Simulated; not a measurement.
# Nd2Hf2F: what a guessed cell relaxes into, part 3 of 4

Aim: relax a trial structure of Nd2Hf2F and see where it ends.

DFT PBE, scalar-relativistic, plane waves, PAW; 4f electrons in the core of a trivalent norm-conserving potential. The steps go on from the part before.

## 4. Final relaxation

The end of the coarse run is made exact in the group found at a tolerance of 0.06 Å and reduced to its primitive cell.

input.yaml

```yaml
crystal:
  lattice:
    - [3.9204353548, 0.0, 0.0]
    - [0.0, 3.9204353548, 0.0]
    - [0.0, 0.0, 8.9040133183]
  atoms:
    - { symbol: Nd, position: [0.5, 0.5, 0.2004725314] }
    - { symbol: Nd, position: [0.5, 0.5, 0.7995274686] }
    - { symbol: Hf, position: [0.0, 0.5, 0.5] }
    - { symbol: Hf, position: [0.5, 0.0, 0.5] }
    - { symbol: F, position: [0.0, 0.0, 0.0] }
basis:
  ecutwfc: 660
kpoints:
  mp_grid: { grid: [10, 10, 4] }
hamiltonian:
  xc: pbe
  pseudopotentials:
    kind: paw
    paw: { Nd: "pseudopotentials/pbe/nc/lanthanide_3plus/Nd.nc.paw" }
scf:
  occupations: { method: gaussian, width: 0.1 }
output:
  forces: true
  stress: true
  eigenvalues: true
  write_density: true
  write_potential: true
  elf: true
  volumetric_format: npy
relax:
  adjacent_minimum: "off"
  f_tol: 0.01
  max_steps: 80
  cell: { stress_tol: 0.05 }
```

Launch:

```
$ dft run input.yaml --threads 1 --pin off --max-ram 2560MiB --backend cpu --events-out ev --progress --plain --runs-dir out
```

What it wrote:

```text
Warning: RAYON_NUM_THREADS=1 ignored (pool sized by the plan → 1); use --threads N
Nd: read from a norm-conserving record beside PAW files; such a site has no one-centre terms, and under a hybrid no exact exchange with its core (scaled_semilocal), whatever hamiltonian.pseudopotentials.frozen_core_exchange says
Engine: dft, x86_64-unknown-linux-gnu
Pseudopotentials: kind: paw
Pseudopotential: Nd, nc, valence charge 11, recommended cutoff 653.07327 eV (normal), <dir>
Pseudopotential: Hf, paw, valence charge 26, recommended cutoff 420 eV (normal), Hf.paw
Pseudopotential: F, paw, valence charge 7, recommended cutoff 420 eV (normal), F.paw
Functional definition: PBE
  parameter kappa = 0.804
  parameter beta = 0.06672455060314922
  exchange = pbe_x(kappa = kappa, mu = beta*pi^2/3)
  correlation = pbe_c(beta = beta)
Crystal: 5 atoms, lattice volume = 136.853 Å³
Basis set: ecut = 660 eV, 5241 PW (Γ), exchange–correlation on 72×72×150 points (8 copies of the dense FFT grid, shifted against one another)
Bands: 49, of which v1, the nominal top of the filled ones, is band 41 counted from 1 (40 counted from 0)
Symmetry: 16 space group operations
Space group: P4/mmm (ITA 123), of the structure as read, at distance tolerance 5.2e-5 Å
k-points: 63 of 400
Non-local potential: Nd, projectors of the file, l = 0: 2, l = 1: 2, l = 2: 2, l = 3: 1
Non-local potential: Hf, projectors of the file, l = 0: 3, l = 1: 2, l = 2: 2, l = 3: 3
Non-local potential: F, projectors of the file, l = 0: 2, l = 1: 2, l = 2: 1
PAW form: soft (Blöchl's): semilocal exchange-correlation on the pseudo side does not see the compensation charge
PAW one-centre angular grid: Hf, 590 points (default); XC on 64 Gauss nodes
PAW one-centre angular grid: F, 110 points (default); XC on 64 Gauss nodes
Initial density: superposition of atomic densities (chi_scale 0.1, normalization cell, long waves of neutral atoms (reshape's long-wave potential 2.70 eV rms, cloud 2.58 Å wide))
Initial wavefunctions: pseudopotential atomic-orbital guess
Functional: x = pbe(κ = 0.804, μ = 0.2195149727645171), c = pbe(β = 0.06672455060314922)
SCF iter   1: F=—  HF=-34407.758580 eV  |F-HF|=—  |Δ(HF+E_count)|=         —  Δρ=4.27e-1  dr2=7.98e2  ethr=3.10e-3  ⟨swp⟩=6.0  Hψ=10803  notcnv=0
preconditioner: auto → Kerker (q_TF=auto, 2.500 Å⁻¹)  [metal: Δε(μ)=0.012 eV  Ē_g=13.930 eV  σ=0.100 eV  W_gap=0.06  n_scr=38 (ndim 8)  ℏωp=24.8 eV  f_vac=0.000  D(μ)=4.54/eV (n_scr^D=38)]
SCF iter   2: F=—  HF=-34343.465889 eV  |F-HF|=—  |Δ(HF+E_count)|=    6.43e1  Δρ=2.11e-1  dr2=6.51e1  ethr=3.10e-3  ⟨swp⟩=9.1  Hψ=18207  notcnv=0  defer=147
SCF iter   3: F=—  HF=-34332.886072 eV  |F-HF|=—  |Δ(HF+E_count)|=    1.06e1  Δρ=5.05e-2  dr2=2.36e1  ethr=3.10e-3  ⟨swp⟩=5.9  Hψ=9749  notcnv=0  defer=141
SCF iter   4: F=—  HF=-34331.344866 eV  |F-HF|=—  |Δ(HF+E_count)|=    1.54e0  Δρ=4.25e-2  dr2=1.42e1  ethr=3.10e-3  ⟨swp⟩=5.7  Hψ=7550  notcnv=0  defer=156
SCF iter   5: F=—  HF=-34330.022389 eV  |F-HF|=—  |Δ(HF+E_count)|=    1.32e0  Δρ=1.47e-2  dr2=3.93e0  ethr=3.10e-3  ⟨swp⟩=6.3  Hψ=6993  notcnv=0  defer=145
SCF iter   6: F=—  HF=-34329.558479 eV  |F-HF|=—  |Δ(HF+E_count)|=   4.64e-1  Δρ=1.24e-2  dr2=7.35e-1  ethr=3.10e-3  ⟨swp⟩=6.0  Hψ=5490  notcnv=0  defer=126
SCF iter   7: F=—  HF=-34329.497618 eV  |F-HF|=—  |Δ(HF+E_count)|=   6.09e-2  Δρ=2.39e-2  dr2=1.20e0  ethr=9.07e-4  ⟨swp⟩=5.6  Hψ=6964  notcnv=0  defer=129
SCF iter   8: F=—  HF=-34329.360113 eV  |F-HF|=—  |Δ(HF+E_count)|=   1.38e-1  Δρ=3.86e-3  dr2=4.95e-2  ethr=9.07e-4  ⟨swp⟩=4.4  Hψ=5881  notcnv=0  defer=123
SCF iter   9: F=—  HF=-34329.354676 eV  |F-HF|=—  |Δ(HF+E_count)|=   5.44e-3  Δρ=1.65e-3  dr2=4.77e-2  ethr=6.11e-5  ⟨swp⟩=2.4  Hψ=4408  notcnv=0  defer=119
SCF iter  10: F=—  HF=-34329.351950 eV  |F-HF|=—  |Δ(HF+E_count)|=   2.73e-3  Δρ=8.36e-4  dr2=8.03e-3  ethr=5.88e-5  ⟨swp⟩=2.2  Hψ=3325  notcnv=0  defer=117
SCF iter  11: F=—  HF=-34329.351557 eV  |F-HF|=—  |Δ(HF+E_count)|=   3.93e-4  Δρ=2.85e-4  dr2=2.66e-4  ethr=9.91e-6  ⟨swp⟩=2.1  Hψ=3406  notcnv=0  defer=117
SCF iter  12: F=—  HF=-34329.351546 eV  |F-HF|=—  |Δ(HF+E_count)|=   1.06e-5  Δρ=7.24e-5  dr2=9.43e-6  ethr=3.28e-7  ⟨swp⟩=2.6  Hψ=3693  notcnv=0  defer=117
SCF iter  13: F=—  HF=-34329.351488 eV  |F-HF|=—  |Δ(HF+E_count)|=   5.82e-5  Δρ=1.74e-5  dr2=4.92e-7  ethr=1.16e-8  ⟨swp⟩=2.7  Hψ=5387  notcnv=0  defer=116
SCF iter  14: F=-34329.351488 eV  HF=-34329.351488 eV  |F-HF|=5.97e-10  |Δ(HF+E_count)|=   7.54e-8  Δρ=2.89e-6  dr2=1.95e-8  ethr=1.23e-10  ⟨swp⟩=23.3  Hψ=29328  notcnv=0
SCF 1 converged in 14 iterations: F = -34329.351488 eV  dr2 = 1.95e-8
relax step   1: F+E_penalty+E_count = -34329.35148804 eV  Δ(F+E_penalty+E_count) = +0.000e0 eV  max|allowed force component| = 1.457e-1 eV/Å  Δτ_max = 0.0000 Å  P = +0.219 GPa  Ω = 136.853 Å³  (14 SCF iters, dr2 threshold 1.00e-7 eV, accepted)
Crystal: 5 atoms, lattice volume = 137.353 Å³
Basis set: ecut = 660 eV, 5257 PW (Γ), exchange–correlation on 72×72×150 points (8 copies of the dense FFT grid, shifted against one another)
Initial density: handed on by an earlier stage of this run
Initial wavefunctions: those handed on with the density
iter 1 solved again at ethr=5.18e-4 eV; its pass at ethr=3.10e-3 eV (dr2=4.19e-1 eV) is discarded
SCF iter   1: F=—  HF=-34329.379831 eV  |F-HF|=—  |Δ(HF+E_count)|=         —  Δρ=5.63e-3  dr2=4.16e-1  ethr=5.18e-4  ⟨swp⟩=1.0  Hψ=14342  notcnv=0
preconditioner: auto → Kerker (q_TF=auto, 2.498 Å⁻¹)  [metal: Δε(μ)=0.001 eV  Ē_g=12.068 eV  σ=0.100 eV  W_gap=0.01  n_scr=38 (ndim 8)  ℏωp=24.7 eV  f_vac=0.005  D(μ)=7.67/eV (n_scr^D=64)]
SCF iter   2: F=—  HF=-34329.358982 eV  |F-HF|=—  |Δ(HF+E_count)|=   2.08e-2  Δρ=2.02e-3  dr2=2.28e-2  ethr=5.14e-4  ⟨swp⟩=1.2  Hψ=3103  notcnv=0
SCF iter   3: F=—  HF=-34329.356343 eV  |F-HF|=—  |Δ(HF+E_count)|=   2.64e-3  Δρ=1.08e-3  dr2=1.10e-2  ethr=2.82e-5  ⟨swp⟩=2.0  Hψ=4168  notcnv=0
SCF iter   4: F=—  HF=-34329.355115 eV  |F-HF|=—  |Δ(HF+E_count)|=   1.23e-3  Δρ=5.81e-4  dr2=1.70e-3  ethr=1.36e-5  ⟨swp⟩=2.0  Hψ=4204  notcnv=0
SCF iter   5: F=—  HF=-34329.354712 eV  |F-HF|=—  |Δ(HF+E_count)|=   4.02e-4  Δρ=2.42e-4  dr2=3.05e-4  ethr=2.10e-6  ⟨swp⟩=2.2  Hψ=4676  notcnv=0
SCF iter   6: F=—  HF=-34329.354586 eV  |F-HF|=—  |Δ(HF+E_count)|=   1.27e-4  Δρ=1.22e-4  dr2=9.84e-5  ethr=3.76e-7  ⟨swp⟩=2.3  Hψ=4995  notcnv=0
SCF iter   7: F=—  HF=-34329.354582 eV  |F-HF|=—  |Δ(HF+E_count)|=   3.98e-6  Δρ=1.57e-4  dr2=2.02e-5  ethr=1.21e-7  ⟨swp⟩=2.0  Hψ=4830  notcnv=0
SCF iter   8: F=—  HF=-34329.354578 eV  |F-HF|=—  |Δ(HF+E_count)|=   4.00e-6  Δρ=3.10e-5  dr2=4.64e-6  ethr=2.49e-8  ⟨swp⟩=2.0  Hψ=4808  notcnv=0
SCF iter   9: F=-34329.354578 eV  HF=-34329.354578 eV  |F-HF|=1.33e-7  |Δ(HF+E_count)|=   3.02e-7  Δρ=9.65e-6  dr2=2.21e-7  ethr=6.17e-10  ⟨swp⟩=9.7  Hψ=24187  notcnv=0
SCF 2 converged in 9 iterations: F = -34329.354578 eV  dr2 = 2.21e-7
relax step   2: F+E_penalty+E_count = -34329.35457814 eV  Δ(F+E_penalty+E_count) = -3.090e-3 eV  max|allowed force component| = 1.666e-1 eV/Å  Δτ_max = 0.0322 Å  P = -0.338 GPa  Ω = 137.353 Å³  energy of the carried Pulay correction = -8.540e-6 eV  (9 SCF iters, dr2 threshold 5.00e-7 eV, accepted)
Crystal: 5 atoms, lattice volume = 136.955 Å³
iter 1 solved again at ethr=2.10e-4 eV; its pass at ethr=3.10e-3 eV (dr2=1.70e-1 eV) is discarded
SCF iter   1: F=—  HF=-34329.369967 eV  |F-HF|=—  |Δ(HF+E_count)|=         —  Δρ=3.41e-3  dr2=1.70e-1  ethr=2.10e-4  ⟨swp⟩=1.0  Hψ=11198  notcnv=0
preconditioner: auto → Kerker (q_TF=auto, 2.500 Å⁻¹)  [metal: Δε(μ)=0.012 eV  Ē_g=12.115 eV  σ=0.100 eV  W_gap=0.07  n_scr=38 (ndim 8)  ℏωp=24.8 eV  f_vac=0.007  D(μ)=6.00/eV (n_scr^D=56)]
SCF iter   2: F=—  HF=-34329.360991 eV  |F-HF|=—  |Δ(HF+E_count)|=   8.98e-3  Δρ=1.13e-3  dr2=1.49e-2  ethr=2.10e-4  ⟨swp⟩=1.1  Hψ=3096  notcnv=0
SCF iter   3: F=—  HF=-34329.359859 eV  |F-HF|=—  |Δ(HF+E_count)|=   1.13e-3  Δρ=5.91e-4  dr2=4.02e-3  ethr=1.84e-5  ⟨swp⟩=2.0  Hψ=3972  notcnv=0
SCF iter   4: F=—  HF=-34329.359420 eV  |F-HF|=—  |Δ(HF+E_count)|=   4.39e-4  Δρ=3.91e-4  dr2=9.65e-4  ethr=4.96e-6  ⟨swp⟩=2.1  Hψ=3929  notcnv=0
SCF iter   5: F=—  HF=-34329.359178 eV  |F-HF|=—  |Δ(HF+E_count)|=   2.42e-4  Δρ=1.72e-4  dr2=1.96e-4  ethr=1.19e-6  ⟨swp⟩=2.0  Hψ=4544  notcnv=0
SCF iter   6: F=—  HF=-34329.359085 eV  |F-HF|=—  |Δ(HF+E_count)|=   9.34e-5  Δρ=1.49e-4  dr2=4.10e-5  ethr=2.43e-7  ⟨swp⟩=2.0  Hψ=4910  notcnv=0
SCF iter   7: F=—  HF=-34329.359079 eV  |F-HF|=—  |Δ(HF+E_count)|=   5.10e-6  Δρ=8.88e-5  dr2=8.57e-6  ethr=5.06e-8  ⟨swp⟩=2.0  Hψ=4871  notcnv=0
SCF iter   8: F=—  HF=-34329.359078 eV  |F-HF|=—  |Δ(HF+E_count)|=   1.03e-6  Δρ=2.04e-5  dr2=1.76e-6  ethr=1.06e-8  ⟨swp⟩=2.0  Hψ=4996  notcnv=0
SCF iter   9: F=-34329.359079 eV  HF=-34329.359079 eV  |F-HF|=4.27e-8  |Δ(HF+E_count)|=   1.60e-7  Δρ=7.02e-6  dr2=1.25e-7  ethr=6.17e-10  ⟨swp⟩=11.5  Hψ=23545  notcnv=0
SCF 3 converged in 9 iterations: F = -34329.359079 eV  dr2 = 1.25e-7
relax step   3: F+E_penalty+E_count = -34329.35907853 eV  Δ(F+E_penalty+E_count) = -4.500e-3 eV  max|allowed force component| = 1.047e-2 eV/Å  Δτ_max = 0.0210 Å  P = +0.041 GPa  Ω = 136.955 Å³  energy of the carried Pulay correction = -1.749e-6 eV  (9 SCF iters, dr2 threshold 5.00e-7 eV, accepted)
[... 12 lines left out ...]
relax step   4: F+E_penalty+E_count = -34329.35914563 eV  Δ(F+E_penalty+E_count) = -6.711e-5 eV  max|allowed force component| = 4.965e-4 eV/Å  Δτ_max = 0.0016 Å  P = -0.016 GPa  Ω = 137.059 Å³  energy of the carried Pulay correction = -3.528e-6 eV  (8 SCF iters, dr2 threshold 1.62e-8 eV, accepted)
Basis set: ecut = 660 eV, 5257 PW (Γ), exchange–correlation on 72×72×160 points (8 copies of the dense FFT grid, shifted against one another)
Initial wavefunctions: pseudopotential atomic-orbital guess (no wavefunctions were taken with the density)
iter 1 solved again at ethr=5.06e-8 eV; its pass at ethr=3.10e-3 eV (dr2=4.10e-5 eV) is discarded
SCF iter   1: F=—  HF=-34329.359182 eV  |F-HF|=—  |Δ(HF+E_count)|=         —  Δρ=1.25e-5  dr2=1.10e-8  ethr=5.06e-8  ⟨swp⟩=4.1  Hψ=19693  notcnv=0
preconditioner: auto → Kerker (q_TF=auto, 2.499 Å⁻¹)  [metal: Δε(μ)=0.014 eV  Ē_g=12.081 eV  σ=0.100 eV  W_gap=0.08  n_scr=38 (ndim 8)  ℏωp=24.8 eV  f_vac=0.007  D(μ)=6.82/eV (n_scr^D=56)]
SCF iter   2: F=—  HF=-34329.359145 eV  |F-HF|=—  |Δ(HF+E_count)|=   3.77e-5  Δρ=6.47e-6  dr2=5.15e-9  ethr=1.36e-11  ⟨swp⟩=3.1  Hψ=7759  notcnv=0
SCF iter   3: F=—  HF=-34329.359146 eV  |F-HF|=—  |Δ(HF+E_count)|=   8.42e-7  Δρ=9.72e-7  dr2=2.14e-9  ethr=6.36e-12  ⟨swp⟩=2.0  Hψ=5024  notcnv=0
SCF iter   4: F=—  HF=-34329.359145 eV  |F-HF|=—  |Δ(HF+E_count)|=   2.97e-8  Δρ=1.32e-6  dr2=5.39e-10  ethr=2.64e-12  ⟨swp⟩=2.0  Hψ=5622  notcnv=0
SCF iter   5: F=—  HF=-34329.359146 eV  |F-HF|=—  |Δ(HF+E_count)|=   3.07e-8  Δρ=4.30e-7  dr2=3.85e-10  ethr=1.00e-12  ⟨swp⟩=2.0  Hψ=3656  notcnv=0
SCF iter   6: F=—  HF=-34329.359146 eV  |F-HF|=—  |Δ(HF+E_count)|=   2.16e-9  Δρ=1.66e-7  dr2=1.65e-10  ethr=1.00e-12  ⟨swp⟩=1.3  Hψ=3104  notcnv=0
SCF iter   7: F=-34329.359146 eV  HF=-34329.359146 eV  |F-HF|=2.91e-11  |Δ(HF+E_count)|=  5.09e-11  Δρ=1.32e-7  dr2=2.17e-11  ethr=1.00e-12  ⟨swp⟩=5.5  Hψ=16026  notcnv=0
SCF 5 converged in 7 iterations: F = -34329.359146 eV  dr2 = 2.17e-11
relax step   5: F+E_penalty+E_count = -34329.35914553 eV  Δ(F+E_penalty+E_count) = +1.083e-7 eV  max|allowed force component| = 5.224e-4 eV/Å  Δτ_max = 0.0000 Å  P = -0.016 GPa  Ω = 137.059 Å³  stress off target by 2.47e-2 GPa  SCF on the basis re-selected at this cell (its energy is not comparable with the rows above)  (7 SCF iters)
basis re-selected at this cell: Δ(F+E_penalty+E_count) = +1.083e-7 eV, ΔP = +0.000 GPa vs the last step (what re-selecting the basis moved, of the pressure what is left beyond the Pulay correction that the steps carried, after the strain that the cell walked since its last selection, with what the two solves' SCF thresholds leave and, on support functions, any second-order correction that the steps lacked; it is no measure of the basis error at this ecutwfc). The dense FFT grid was sized anew with the basis: this SCF ran on 36×36×80 points, the steps before it on 36×36×75, so part of this shift can come from that change (see relax.cell in the input reference). This SCF's stress stands 2.47e-2 GPa from its target on what of the cell is left free (relax.cell.stress_tol is 5.00e-2 GPa) and its largest allowed force component is 5.22e-4 eV/Å (relax.f_tol is 1.00e-2 eV/Å): within both
SCF converged after 7 iterations
Free energy (F): -34329.359146 eV
Harris-Foulkes:  -34329.359146 eV  (|F-HF|=2.91e-11)
Internal energy: -34329.325044 eV  (E = F + TS)
E sigma→0 (E₀):  -34329.342095 eV
Entropy (-TS):   -0.034101 eV (-6.820 meV/atom)
Fermi energy:    12.089837 eV
--- Per-component energies (eV) ---
  E_band       = -431.429283
  E_kinetic    = 1541.164247
  E_local      = -20501.552891  (includes V_loc(G=0)·N_el)
  E_nonlocal   = -2309.512712
  E_hartree    = 9530.729103
  E_xc         = -1189.367904
  E_vxc        = -994.647860  (∫ρ·V_xc dr)
  E_paw        = -14058.312835  (= ΣΔE_a)
  E_vpaw       = 2771.660969  (= ΣTr[D̂ρ^β])
  E_aug_tail   = 0.000298  (compensation charges beyond the density's cutoff)
  E_ewald      = -7342.472349
  E_smearing   = -0.034101  (= −TS)
  E_closure    = 0.000000  (closes the sum)
  Σ components = -34329.359146   (vs F -34329.359146, Δ=0.00e0)
--- Forces (eV/Å), atoms counted from 1 ---
  atom   1  Nd    -0.00000000    -0.00000000     0.00052243
  atom   2  Nd     0.00000000     0.00000000    -0.00052243
  atom   3  Hf    -0.00000000     0.00000000     0.00000000
  atom   4  Hf     0.00000000    -0.00000000     0.00000000
  atom   5  F     -0.00000000     0.00000000     0.00000000
  max |Σ_I F_I| component: 1.08e-19 eV/Å
--- Stress (GPa, compression-positive) ---
       -0.024747       0.000000       0.000000
        0.000000      -0.024747       0.000000
        0.000000       0.000000       0.001994
  P = ⅓ Tr σ = -0.0158 GPa (-0.158 kbar)
--- Band table (eV; the first three rows and the last of 63) ---
  k-point 0: bands = ["-49.3728", "-49.1497", "-26.5140", "-26.4866", "-18.6324", "-18.6324", "-18.1397", "-17.7881", "-17.3918", "-17.3918", "-11.1983", "-7.8043", "-7.4421", "-7.4349", "-7.4349", "-7.4031", "-7.4031", "0.6809", "0.6851", "0.6851", "0.6980", "0.7098", "0.7214", "0.7214", "0.7624", "0.7624", "0.7637", "0.7780", "0.7922", "0.7922", "0.7985", "6.5843", "6.9530", "7.2014", "7.2014", "8.9328", "10.1001", "10.6818", "10.8551", "11.2039", "11.7716", "11.7716", "12.0286", "12.5975", "13.4912", "13.7321", "14.0153", "14.0153", "15.7569"]
  k-point 1: bands = ["-49.3728", "-49.1497", "-26.5146", "-26.4860", "-18.6324", "-18.6324", "-18.1398", "-17.7881", "-17.3918", "-17.3918", "-11.1983", "-7.7871", "-7.4607", "-7.4370", "-7.4370", "-7.4010", "-7.4010", "0.6809", "0.6851", "0.6851", "0.6980", "0.7097", "0.7214", "0.7214", "0.7624", "0.7624", "0.7637", "0.7780", "0.7922", "0.7922", "0.7985", "6.5614", "7.0458", "7.2007", "7.2007", "8.9773", "9.9877", "10.6819", "10.7735", "11.2915", "11.7194", "11.7194", "11.8864", "12.1943", "13.7312", "14.0972", "14.2940", "14.2940", "15.6946"]
  k-point 2: bands = ["-49.3728", "-49.1497", "-26.5152", "-26.4854", "-18.6324", "-18.6324", "-18.1398", "-17.7881", "-17.3918", "-17.3918", "-11.1983", "-7.7676", "-7.4817", "-7.4388", "-7.4388", "-7.3991", "-7.3991", "0.6809", "0.6851", "0.6851", "0.6980", "0.7096", "0.7214", "0.7214", "0.7625", "0.7625", "0.7637", "0.7780", "0.7922", "0.7922", "0.7985", "6.5436", "7.1406", "7.1999", "7.1999", "9.0243", "9.8538", "10.6821", "10.7201", "11.4551", "11.6714", "11.6721", "11.6721", "11.9143", "14.0235", "14.2564", "14.7269", "14.7269", "15.5417"]
  k-point 62: bands = ["-49.2596", "-49.2596", "-26.4779", "-26.4507", "-18.8454", "-18.8372", "-17.9576", "-17.9576", "-17.2609", "-17.2511", "-11.1593", "-7.7502", "-7.7006", "-7.7006", "-7.6671", "-7.6671", "-7.3949", "0.6402", "0.6403", "0.6967", "0.6967", "0.6969", "0.7088", "0.7441", "0.7441", "0.7674", "0.7768", "0.7826", "0.7826", "0.8265", "0.8276", "6.7781", "6.7781", "7.1027", "9.9016", "9.9551", "9.9551", "10.0591", "11.9692", "12.3676", "12.3676", "12.6643", "12.6643", "12.8260", "13.4539", "14.1082", "15.3766", "15.6934", "15.6934"]
--- Relaxed structure (4 steps of the walk, 4 accepted, 1 SCFs on fresh bases) ---
  F+E_penalty+E_count = -34329.35914553 eV   max|allowed force component| = 5.224e-4 eV/Å   (the final SCF, on the basis selected at the relaxed cell)
  cell:  # Å, volume = 137.0591 Å³
    - [3.904322833246772, 1.025623644344727e-33, 1.579643559370227e-33]
    - [2.1977649521672723e-33, 3.904322833246772, 1.8314707934727267e-33]
    - [3.858028393248748e-33, 4.159599345820752e-33, 8.99117685913365]
  atoms:
    - { symbol: Nd, position: [0.49999999999999994, 0.49999999999999994, 0.19903439629283542] }
    - { symbol: Nd, position: [0.49999999999999994, 0.49999999999999994, 0.8009656037071645] }
    - { symbol: Hf, position: [2.633966322481113e-34, 0.49999999999999994, 0.5] }
    - { symbol: Hf, position: [0.49999999999999994, -4.885675547892262e-34, 0.5] }
    - { symbol: F, position: [-4.42397345173245e-34, 3.6498644509391515e-34, 4.866729439819194e-35] }
```

Wall time 6.9 min (1 thread of Intel Xeon at 2.70GHz, shared host); peak memory 0.86 GiB.

Step by step:

| step | energy from step 1 (eV/cell) | largest force component (eV/Å) | pressure (GPa) | volume (Å³) |
| --- | --- | --- | --- | --- |
| 1 | 0.0000 | 0.1457 | 0.22 | 136.85 |
| 2 | -0.0031 | 0.1666 | -0.34 | 137.35 |
| 3 | -0.0076 | 0.0105 | 0.04 | 136.96 |
| 4 | -0.0077 | 0.0005 | -0.02 | 137.06 |
| 5 | -0.0077 | 0.0005 | -0.02 | 137.06 |

Step 1 is the start. Step 5 repeats the geometry before it on a plane-wave basis chosen anew for that cell, so its energy need not be comparable with the rows above.

|  | before | after | change |
| --- | --- | --- | --- |
| a (Å) | 3.920 | 3.904 | -0.4 % |
| b (Å) | 3.920 | 3.904 | -0.4 % |
| c (Å) | 8.904 | 8.991 | +1.0 % |
| volume (Å³/atom) | 27.37 | 27.41 | +0.2 % |
| shortest distance (Å) | 2.772 | 2.761 | -0.4 % |
| space group (0.01 Å) | P4/mmm | P4/mmm | same |

Forces and stress were held to the start's 16 operations: a distortion of lower symmetry was not tested.

Density in a lattice plane of the grid's cell (edges 3.90 and 8.99 Å, at 0.500 of the third edge), which holds Nd and Hf.

Ten even steps from '0' (0.03 e/Å³) to '9' (34.09 e/Å³):
```
0000000000
0000000000
0000000000
0000000000
0000000000
0000000000
0000000000
0000000000
4200000002
9500000005
4200000002
0000000000
0000000000
0000000000
0000000000
0000000000
0000000000
0000000000
0000000000
0000000000
```
Columns run along the first of these edges and rows up along the second, over one cell in 10 and 20 even steps from the bottom left corner. Atoms in the plane (fractional): Nd at (0.50, 0.20), Nd at (0.50, 0.80), Hf at (0.00, 0.50).

ELF in the same plane.

Values, 12 rows by 6 columns:
```
0.06 0.07 0.45 0.71 0.45 0.07
0.20 0.29 0.86 0.19 0.86 0.29
0.56 0.24 0.83 0.58 0.83 0.24
0.32 0.30 0.19 0.30 0.19 0.30
0.65 0.31 0.37 0.61 0.37 0.31
0.79 0.70 0.19 0.56 0.19 0.70
0.65 0.31 0.37 0.61 0.37 0.31
0.32 0.30 0.19 0.30 0.19 0.30
0.56 0.24 0.83 0.58 0.83 0.24
0.20 0.29 0.86 0.19 0.86 0.29
0.06 0.07 0.45 0.71 0.45 0.07
0.04 0.06 0.13 0.18 0.13 0.06
```
Columns run along the first of these edges and rows up along the second, over one cell in 6 and 12 even steps from the bottom left corner. Atoms in the plane (fractional): Nd at (0.50, 0.20), Nd at (0.50, 0.80), Hf at (0.00, 0.50).

Both are smooth fields of the valence electrons: close to the nuclei they are not physical.

Outside the cores ELF peaks at 0.82 in the shell around F, 0.6 Å from F; 0.62 between the atoms, 2.0 Å from Nd.

(Continued in part 4 of 4.)
